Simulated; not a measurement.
# Te3MoF: what a guessed cell relaxes into

The task: take a trial cell of Te3MoF to zero force and stress.

Method: DFT PBE, scalar-relativistic, plane waves, PAW.

### Step 1. Starting point

It takes space group Pm-3m (No. 221, cubic). The conventional cell has a = 5.155 Å, b = 5.155 Å, c = 5.155 Å, α = 90.00°, β = 90.00°, γ = 90.00°. Around Te (site symmetry 4/mmm) lie 2 F at 2.58 Å and 8 Te at 3.65 Å and 4 Mo at 3.65 Å. Around Mo (site symmetry m-3m) lie 12 Te at 3.65 Å. F (site symmetry m-3m) has 6 Te at 2.58 Å as nearest neighbours.

Coordinates:

```
CELL_PARAMETERS angstrom
5.15496 0.00000 0.00000
0.00000 5.15496 0.00000
0.00000 0.00000 5.15496
ATOMIC_POSITIONS crystal
Te 0.50000 0.00000 0.50000
Te 0.00000 0.50000 0.50000
Te 0.50000 0.50000 0.00000
Mo 0.00000 0.00000 0.00000
F 0.50000 0.50000 0.50000
```

A structure generator made this guess: species swapped into a database cell of Ca3SnO (Pm-3m, No. 221), with Te on the Ca sites, Mo on the Sn sites and F on the O sites. Lengths come from tabulated atomic sizes and are only a guess.

### Step 2. The guess as it stands, on a coarse mesh

input.yaml

```yaml
crystal:
  lattice:
    - [5.15496345, 0.0, 0.0]
    - [0.0, 5.15496345, 0.0]
    - [0.0, 0.0, 5.15496345]
  atoms:
    - { symbol: Te, position: [0.5, 0.0, 0.5] }
    - { symbol: Te, position: [0.0, 0.5, 0.5] }
    - { symbol: Te, position: [0.5, 0.5, 0.0] }
    - { symbol: Mo, position: [0.0, 0.0, 0.0], spin: 1.0 }
    - { symbol: F, position: [0.5, 0.5, 0.5] }
basis:
  ecutwfc: 420
kpoints:
  mp_grid: { grid: [4, 4, 4] }
hamiltonian:
  xc: pbe
scf:
  occupations: { method: gaussian, width: 0.1 }
  lower_state_search: "off"
output:
  forces: true
  stress: true
  eigenvalues: true
  populations: true
magnetization:
  spin_polarized: true
```

Launch:

```sh
> dft run input.yaml --threads 1 --pin off --max-ram 2560MiB --backend cpu --events-out ev --progress --plain --runs-dir out
```

What it wrote (excerpt; [...] marks lines left out):

```text
Warning: RAYON_NUM_THREADS=1 ignored (pool sized by the plan → 1); use --threads N
[...]
Pseudopotentials: kind: paw
Pseudopotential: Te, paw, valence charge 16, recommended cutoff 420 eV (normal), Te.paw
Pseudopotential: Mo, paw, valence charge 14, recommended cutoff 420 eV (normal), Mo.paw
Pseudopotential: F, paw, valence charge 7, recommended cutoff 420 eV (normal), F.paw
Functional definition: PBE
[...]
Crystal: 5 atoms, lattice volume = 136.986 Å³
Basis set: ecut = 420 eV, 2721 PW (Γ), exchange–correlation on 72×72×72 points (8 copies of the dense FFT grid, shifted against one another)
Bands: 42, of which v1, the nominal top of the filled ones, is band 35 counted from 1 (34 counted from 0)
Symmetry: 48 space group operations
Space group: Pm-3m (ITA 221), of the structure as read, at distance tolerance 5.2e-5 Å
Magnetic group: BNS 221.92 (UNI 1594), of the structure as read, at distance tolerance 5.2e-5 Å
k-points: 10 of 64
[...]
Starting moments: Σ|m| = 1 μB on 1 of 5 sites
[...]
SCF iter   1: F=—  HF=-26712.444470 eV  |F-HF|=—  |Δ(HF+E_count)|=         —  Δρ=1.57e-1 (↑1.57e-1 ↓1.57e-1)  dr2=1.77e2  dr2_m=1.55e-1  M=2.088 μB ∫|m|=2.088 μB  β_m=1.00  ethr=3.10e-3  ⟨swp⟩=6.7  Hψ=3162  notcnv=0
[...]
spin=Collinear: Kerker preconditioning applied to the charge; magnetization (m = ρ↑ − ρ↓) channel mixes plain (no charge-response kernel on spin).
[...]
SCF converged after 13 iterations
Magnetization: 3.5922 μB (36.2961 up, 32.7039 down)
Absolute magnetization: 4.7100 μB (∫|ρ↑−ρ↓|, with the PAW one-centre terms)
Spin contamination: 0.4757 ħ² per cell (⟨S²⟩ above its minimum at these occupations)
Per-site moments (μB) at R_I (Å): [(-0.0901754573822017, 1.0632112115625), (-0.09017545738220156, 1.0632112115625), (-0.09017545738220151, 1.0632112115625), (3.80352677368248, 1.5036077150588176), (0.004602695438317299, 1.0632112115625)]
Free energy (F): -26698.047847 eV
[...]
E sigma→0 (E₀):  -26698.036943 eV
Entropy (-TS):   -0.021809 eV (-4.362 meV/atom)
Fermi energy:    9.188058 eV
[...]
--- Forces (eV/Å), atoms counted from 1 ---
  atom   1  Te     0.00000000    -0.00000000    -0.00000000
  atom   2  Te     0.00000000     0.00000000     0.00000000
  atom   3  Te     0.00000000     0.00000000     0.00000000
  atom   4  Mo    -0.00000000    -0.00000000     0.00000000
  atom   5  F      0.00000000     0.00000000    -0.00000000
[...]
--- Stress (GPa, compression-positive) ---
       -4.227923       0.000000       0.000000
        0.000000      -4.227923       0.000000
        0.000000       0.000000      -4.227923
  P = ⅓ Tr σ = -4.2279 GPa (-42.279 kbar)
--- Band table (eV; the first three rows and the last of 20) ---
[...]
--- Löwdin populations: 5 sites ---
  site symbol       q [e]    m [muB]
     0     Te     15.9213    -0.2007
     1     Te     15.9213    -0.2007
     2     Te     15.9213    -0.2007
     3     Mo     13.5127     4.1517
     4      F      7.5084     0.0023
  spilling = 0.003116 (of n_electrons = 69.000000)
```

It took 8.5 s on 1 thread of Arm Neoverse V2, shared host; peak memory 0.43 GiB.

Per atom:

```csv
atom,moment in the atom's sphere (μB),Löwdin electrons
Te1,-0.09,15.92
Te2,-0.09,15.92
Te3,-0.09,15.92
Mo4,3.80,13.51
F5,0.00,7.51
```

The Löwdin counts miss 0.22 of the 69 electrons, which the atomic orbitals do not span, so they are no charges.

The probe gives pressure -4.2 GPa, largest force 0.00 eV/Å, gap on this mesh none (metal). A guess like this is first relaxed loosely on the coarse mesh.

### Step 3. Coarse relaxation

Changes to input.yaml since step 2:

```diff
@@ -27 +27,6 @@
   spin_polarized: true
+relax:
+  adjacent_minimum: "off"
+  f_tol: 0.04
+  max_steps: 70
+  cell: { stress_tol: 0.4 }
```

Launch:

```sh
> dft run input.yaml --threads 1 --pin off --max-ram 2560MiB --backend cpu --events-out ev --progress --plain --runs-dir out
```

What it wrote:

```text
Warning: RAYON_NUM_THREADS=1 ignored (pool sized by the plan → 1); use --threads N
Engine: dft, aarch64-unknown-linux-gnu
Pseudopotentials: kind: paw
Pseudopotential: Te, paw, valence charge 16, recommended cutoff 420 eV (normal), Te.paw
Pseudopotential: Mo, paw, valence charge 14, recommended cutoff 420 eV (normal), Mo.paw
Pseudopotential: F, paw, valence charge 7, recommended cutoff 420 eV (normal), F.paw
Functional definition: PBE
  parameter kappa = 0.804
  parameter beta = 0.06672455060314922
  exchange = pbe_x(kappa = kappa, mu = beta*pi^2/3)
  correlation = pbe_c(beta = beta)
Crystal: 5 atoms, lattice volume = 136.986 Å³
Basis set: ecut = 420 eV, 2721 PW (Γ), exchange–correlation on 72×72×72 points (8 copies of the dense FFT grid, shifted against one another)
Bands: 42, of which v1, the nominal top of the filled ones, is band 35 counted from 1 (34 counted from 0)
Symmetry: 48 space group operations
Space group: Pm-3m (ITA 221), of the structure as read, at distance tolerance 5.2e-5 Å
Magnetic group: BNS 221.92 (UNI 1594), of the structure as read, at distance tolerance 5.2e-5 Å
k-points: 10 of 64
Non-local potential: Te, projectors of the file, l = 0: 2, l = 1: 2, l = 2: 2, l = 3: 2
Non-local potential: Mo, projectors of the file, l = 0: 3, l = 1: 2, l = 2: 2, l = 3: 1
Non-local potential: F, projectors of the file, l = 0: 2, l = 1: 2, l = 2: 1
PAW form: soft (Blöchl's): semilocal exchange-correlation on the pseudo side does not see the compensation charge
PAW one-centre angular grid: Te, 590 points (default); XC on 64 Gauss nodes
PAW one-centre angular grid: Mo, 590 points (default); XC on 64 Gauss nodes
PAW one-centre angular grid: F, 110 points (default); XC on 64 Gauss nodes
Initial density: superposition of atomic densities (chi_scale 0.1, normalization cell, long waves kept (reshape's long-wave potential 0.22 eV rms))
Starting moments: Σ|m| = 1 μB on 1 of 5 sites
Initial wavefunctions: pseudopotential atomic-orbital guess
Functional: x = pbe(κ = 0.804, μ = 0.2195149727645171), c = pbe(β = 0.06672455060314922)
SCF iter   1: F=—  HF=-26712.444470 eV  |F-HF|=—  |Δ(HF+E_count)|=         —  Δρ=1.57e-1 (↑1.57e-1 ↓1.57e-1)  dr2=1.77e2  dr2_m=1.55e-1  M=2.088 μB ∫|m|=2.088 μB  β_m=1.00  ethr=3.10e-3  ⟨swp⟩=6.7  Hψ=3162  notcnv=0
preconditioner: auto → Kerker (q_TF=auto, 2.434 Å⁻¹)  [metal: Δε(μ)=0.029 eV  Ē_g=6.237 eV  σ=0.100 eV  W_gap=0.16  n_scr=26 (ndim 8)  ℏωp=17.1 eV  f_vac=0.000  D(μ)=8.96/eV (n_scr^D=80)]
spin=Collinear: Kerker preconditioning applied to the charge; magnetization (m = ρ↑ − ρ↓) channel mixes plain (no charge-response kernel on spin).
SCF iter   2: F=—  HF=-26700.063277 eV  |F-HF|=—  |Δ(HF+E_count)|=    1.24e1  Δρ=5.95e-2 (↑5.29e-2 ↓5.95e-2)  dr2=1.68e1  dr2_m=8.04e-2  M=2.472 μB ∫|m|=2.825 μB  β_m=1.00  ethr=3.10e-3  ⟨swp⟩=3.7  Hψ=2085  notcnv=0  defer=13
SCF iter   3: F=—  HF=-26698.358925 eV  |F-HF|=—  |Δ(HF+E_count)|=    1.70e0  Δρ=2.75e-2 (↑2.42e-2 ↓2.75e-2)  dr2=2.07e0  dr2_m=2.82e-1  M=3.373 μB ∫|m|=3.907 μB  β_m=1.00  ethr=3.10e-3  ⟨swp⟩=2.7  Hψ=1473  notcnv=0  defer=14
SCF iter   4: F=—  HF=-26698.275262 eV  |F-HF|=—  |Δ(HF+E_count)|=   8.37e-2  Δρ=1.11e-2 (↑1.08e-2 ↓1.11e-2)  dr2=1.08e0  dr2_m=3.55e-2  M=3.550 μB ∫|m|=4.391 μB  β_m=1.00  ethr=3.00e-3  ⟨swp⟩=2.1  Hψ=1429  notcnv=0  defer=12
SCF iter   5: F=—  HF=-26698.088998 eV  |F-HF|=—  |Δ(HF+E_count)|=   1.86e-1  Δρ=9.97e-3 (↑9.97e-3 ↓8.81e-3)  dr2=6.84e-1  dr2_m=8.10e-3  M=3.593 μB ∫|m|=4.618 μB  β_m=0.30  ethr=1.56e-3  ⟨swp⟩=2.1  Hψ=1285  notcnv=0  defer=13
Mixer restart at iter 5: flushing history
spin-set hold released at iteration 5 (site moments contracting): the magnetisation degrees of freedom join the quasi-Newton model from the next iteration; the mixer history was flushed
SCF iter   6: F=—  HF=-26698.046941 eV  |F-HF|=—  |Δ(HF+E_count)|=   4.21e-2  Δρ=3.78e-3 (↑3.78e-3 ↓3.10e-3)  dr2=1.86e-1  dr2_m=3.69e-3  M=3.594 μB ∫|m|=4.626 μB  β_m=0.40  ethr=9.92e-4  ⟨swp⟩=2.0  Hψ=1215  notcnv=0  defer=13
SCF iter   7: F=—  HF=-26698.055605 eV  |F-HF|=—  |Δ(HF+E_count)|=   8.66e-3  Δρ=2.20e-3 (↑2.20e-3 ↓2.16e-3)  dr2=7.74e-2  dr2_m=1.06e-3  M=3.594 μB ∫|m|=4.651 μB  β_m=0.59  ethr=2.69e-4  ⟨swp⟩=1.1  Hψ=866  notcnv=0  defer=13
SCF iter   8: F=—  HF=-26698.047526 eV  |F-HF|=—  |Δ(HF+E_count)|=   8.08e-3  Δρ=9.47e-4 (↑9.47e-4 ↓7.28e-4)  dr2=7.39e-3  dr2_m=1.19e-4  M=3.593 μB ∫|m|=4.712 μB  β_m=0.70  ethr=1.12e-4  ⟨swp⟩=2.0  Hψ=1054  notcnv=0  defer=13
SCF iter   9: F=—  HF=-26698.047312 eV  |F-HF|=—  |Δ(HF+E_count)|=   2.14e-4  Δρ=5.12e-4 (↑5.12e-4 ↓2.68e-4)  dr2=9.79e-4  dr2_m=8.74e-5  M=3.592 μB ∫|m|=4.711 μB  β_m=0.80  ethr=1.07e-5  ⟨swp⟩=2.1  Hψ=1239  notcnv=0  defer=13
SCF iter  10: F=—  HF=-26698.047743 eV  |F-HF|=—  |Δ(HF+E_count)|=   4.31e-4  Δρ=1.13e-4 (↑8.32e-5 ↓1.13e-4)  dr2=6.98e-5  dr2_m=2.40e-6  M=3.592 μB ∫|m|=4.710 μB  β_m=0.90  ethr=1.42e-6  ⟨swp⟩=2.1  Hψ=1029  notcnv=0  defer=13
SCF iter  11: F=—  HF=-26698.047841 eV  |F-HF|=—  |Δ(HF+E_count)|=   9.81e-5  Δρ=3.57e-5 (↑3.30e-5 ↓3.57e-5)  dr2=8.60e-6  dr2_m=2.65e-7  M=3.592 μB ∫|m|=4.707 μB  β_m=0.95  ethr=1.01e-7  ⟨swp⟩=2.0  Hψ=1088  notcnv=0  defer=13
SCF iter  12: F=—  HF=-26698.047847 eV  |F-HF|=—  |Δ(HF+E_count)|=   6.26e-6  Δρ=8.45e-6 (↑8.40e-6 ↓8.45e-6)  dr2=2.11e-7  dr2_m=4.40e-8  M=3.592 μB ∫|m|=4.705 μB  β_m=0.97  ethr=1.25e-8  ⟨swp⟩=2.0  Hψ=1109  notcnv=0  defer=13
SCF iter  13: F=-26698.047847 eV  HF=-26698.047847 eV  |F-HF|=1.40e-9  |Δ(HF+E_count)|=   1.86e-7  Δρ=1.74e-6 (↑1.74e-6 ↓1.68e-6)  dr2=1.32e-8  dr2_m=1.07e-9  M=3.592 μB ∫|m|=4.705 μB  ethr=1.45e-10  ⟨swp⟩=9.3  Hψ=3487  notcnv=0
SCF 1 converged in 13 iterations: F = -26698.047847 eV  dr2 = 1.32e-8
relax step   1: F+E_penalty+E_count = -26698.04784734 eV  Δ(F+E_penalty+E_count) = +0.000e0 eV  max|allowed force component| = 2.535e-29 eV/Å  Δτ_max = 0.0000 Å  P = -4.228 GPa  Ω = 136.986 Å³  (13 SCF iters, dr2 threshold 1.00e-7 eV, accepted)
[... 19 lines left out ...]
relax step   2: F+E_penalty+E_count = -26698.20579390 eV  Δ(F+E_penalty+E_count) = -1.579e-1 eV  max|allowed force component| = 6.574e-30 eV/Å  Δτ_max = 0.0000 Å  P = +2.713 GPa  Ω = 118.442 Å³  energy of the carried Pulay correction = +1.370e-2 eV  (8 SCF iters, dr2 threshold 5.00e-7 eV, accepted)
[... 18 lines left out ...]
relax step   3: F+E_penalty+E_count = -26698.24343359 eV  Δ(F+E_penalty+E_count) = -3.764e-2 eV  max|allowed force component| = 5.995e-30 eV/Å  Δτ_max = 0.0000 Å  P = -0.463 GPa  Ω = 125.058 Å³  energy of the carried Pulay correction = +8.589e-3 eV  (10 SCF iters, dr2 threshold 5.00e-7 eV, accepted)
[... 11 lines left out ...]
relax step   4: F+E_penalty+E_count = -26698.24580233 eV  Δ(F+E_penalty+E_count) = -2.369e-3 eV  max|allowed force component| = 4.418e-30 eV/Å  Δτ_max = 0.0000 Å  P = -0.043 GPa  Ω = 124.047 Å³  energy of the carried Pulay correction = +9.353e-3 eV  (6 SCF iters, dr2 threshold 5.00e-7 eV, accepted)
[... 11 lines left out ...]
relax step   5: F+E_penalty+E_count = -26698.24008677 eV  Δ(F+E_penalty+E_count) = +5.716e-3 eV  max|allowed force component| = 1.136e-29 eV/Å  Δτ_max = 0.0000 Å  P = -0.122 GPa  Ω = 124.047 Å³  stress off target by 1.22e-1 GPa  SCF on the basis re-selected at this cell (its energy is not comparable with the rows above)  (6 SCF iters)
basis re-selected at this cell: Δ(F+E_penalty+E_count) = +5.716e-3 eV, ΔP = -0.079 GPa vs the last step (what re-selecting the basis moved, of the pressure what is left beyond the Pulay correction that the steps carried, after the strain that the cell walked since its last selection, with what the two solves' SCF thresholds leave and, on support functions, any second-order correction that the steps lacked; it is no measure of the basis error at this ecutwfc). This SCF's stress stands 1.22e-1 GPa from its target on what of the cell is left free (relax.cell.stress_tol is 4.00e-1 GPa) and its largest allowed force component is 1.14e-29 eV/Å (relax.f_tol is 4.00e-2 eV/Å): within both
SCF converged after 6 iterations
Magnetization: 3.5747 μB (36.2873 up, 32.7127 down)
Absolute magnetization: 4.4178 μB (∫|ρ↑−ρ↓|, with the PAW one-centre terms)
Spin contamination: 0.3699 ħ² per cell (⟨S²⟩ above its minimum at these occupations)
Per-site moments (μB) at R_I (Å): [(-0.0647911866999668, 1.0286222120118407), (-0.06479118669996688, 1.0286222120118407), (-0.06479118669996742, 1.0286222120118407), (3.6035800909269486, 1.4546914827853583), (-0.0019414293631430763, 1.0286222120118407)]
Free energy (F): -26698.240087 eV
Harris-Foulkes:  -26698.240087 eV  (|F-HF|=5.46e-11)
Internal energy: -26698.220450 eV  (E = F + TS)
E sigma→0 (E₀):  -26698.230269 eV
Entropy (-TS):   -0.019636 eV (-3.927 meV/atom)
Fermi energy:    10.826051 eV
--- Per-component energies (eV) ---
  E_band       = -918.424720
  E_kinetic    = 1184.658683
  E_local      = -5115.657414  (includes V_loc(G=0)·N_el)
  E_nonlocal   = -710.551456
  E_hartree    = 2854.807035
  E_xc         = -631.826580
  E_vxc        = -637.669220  (∫ρ·V_xc dr)
  E_paw        = -17388.435639  (= ΣΔE_a)
  E_vpaw       = -1348.822689  (= ΣTr[D̂ρ^β])
  E_aug_tail   = 0.001657  (compensation charges beyond the density's cutoff)
  E_ewald      = -6891.216735
  E_smearing   = -0.019636  (= −TS)
  E_closure    = 0.000000  (closes the sum)
  Σ components = -26698.240087   (vs F -26698.240087, Δ=0.00e0)
--- Forces (eV/Å), atoms counted from 1 ---
  atom   1  Te     0.00000000     0.00000000     0.00000000
  atom   2  Te    -0.00000000    -0.00000000    -0.00000000
  atom   3  Te    -0.00000000    -0.00000000     0.00000000
  atom   4  Mo    -0.00000000    -0.00000000     0.00000000
  atom   5  F      0.00000000    -0.00000000    -0.00000000
  max |Σ_I F_I| component: 2.50e-29 eV/Å
--- Stress (GPa, compression-positive) ---
       -0.122099       0.000000       0.000000
        0.000000      -0.122099      -0.000000
        0.000000      -0.000000      -0.122099
  P = ⅓ Tr σ = -0.1221 GPa (-1.221 kbar)
--- Band table (eV; the first three rows and the last of 20) ---
  k-point 0 ↑: bands = ["-51.2588", "-26.9750", "-26.9520", "-26.9520", "-26.8930", "-26.8930", "-26.8930", "-26.8644", "-26.8644", "-26.8644", "-26.6453", "-26.6453", "-26.6404", "-26.6404", "-26.6404", "-26.6307", "-25.4464", "-25.4464", "-25.4464", "-14.6655", "-1.8184", "0.4333", "0.4333", "2.4584", "2.4584", "2.4584", "7.7832", "7.7832", "7.7832", "9.1917", "9.1917", "9.2122", "9.2122", "9.2122", "9.7112", "9.7112", "9.7112", "10.5649", "12.6368", "12.6368", "12.6368", "16.1415"]
[... 3 lines left out ...]
--- Relaxed structure (4 steps of the walk, 4 accepted, 1 SCFs on fresh bases) ---
  F+E_penalty+E_count = -26698.24008677 eV   max|allowed force component| = 1.136e-29 eV/Å   (the final SCF, on the basis selected at the relaxed cell)
  cell:  # Å, volume = 124.0469 Å³
    - [4.987259209754379, -1.2889687388216653e-34, -1.2839532962581571e-33]
    - [-1.2889687388216653e-34, 4.987259209754379, 0.0]
    - [-8.987673073807098e-34, 0.0, 4.987259209754379]
  atoms:
    - { symbol: Te, position: [0.5, -1.2453563528834885e-36, 0.5] }
    - { symbol: Te, position: [-9.962850823015864e-36, 0.5, 0.5] }
    - { symbol: Te, position: [0.5, 0.5, -5.020342797531924e-36] }
    - { symbol: Mo, position: [2.490712705733706e-36, -1.2453563528636673e-36, -1.9069519153250082e-36] }
    - { symbol: F, position: [0.5, 0.5, 0.5] }
--- Löwdin populations: 5 sites ---
  site symbol       q [e]    m [muB]
     0     Te     15.8844    -0.1551
     1     Te     15.8844    -0.1551
     2     Te     15.8844    -0.1551
     3     Mo     13.5935     3.9898
     4      F      7.5007    -0.0038
  spilling = 0.003659 (of n_electrons = 69.000000)
```

Run time: 33 s. Hardware: 1 thread of Arm Neoverse V2, shared host; peak memory 0.46 GiB.

The steps of the relaxation:

| step | E - E(step 1) (eV/cell) | largest force component (eV/Å) | pressure (GPa) | volume (Å³) |
| --- | --- | --- | --- | --- |
| 1 | 0.0000 | 0.0000 | -4.23 | 136.99 |
| 2 | -0.1579 | 0.0000 | 2.71 | 118.44 |
| 3 | -0.1956 | 0.0000 | -0.46 | 125.06 |
| 4 | -0.1980 | 0.0000 | -0.04 | 124.05 |
| 5 | -0.1922 | 0.0000 | -0.12 | 124.05 |

Step 1 is the start. Step 5 repeats the geometry before it on a plane-wave basis chosen anew for that cell, so its energy need not be comparable with the rows above.

|  | before | after | change |
| --- | --- | --- | --- |
| a (Å) | 5.155 | 4.987 | -3.3 % |
| b (Å) | 5.155 | 4.987 | -3.3 % |
| c (Å) | 5.155 | 4.987 | -3.3 % |
| volume (Å³/atom) | 27.40 | 24.81 | -9.4 % |
| shortest distance (Å) | 2.577 | 2.494 | -3.3 % |
| space group (0.01 Å) | Pm-3m | Pm-3m | same |

Forces and stress were held to the start's 48 operations: a distortion of lower symmetry was not tested.

By site:

```
atom  moment in the atom's sphere (μB)  Löwdin electrons
 Te1                             -0.06             15.88
 Te2                             -0.06             15.88
 Te3                             -0.06             15.88
 Mo4                              3.60             13.59
  F5                              0.00              7.50
```

The Löwdin counts miss 0.25 of the 69 electrons, which the atomic orbitals do not span, so they are no charges.

[end of part 1 of 2]
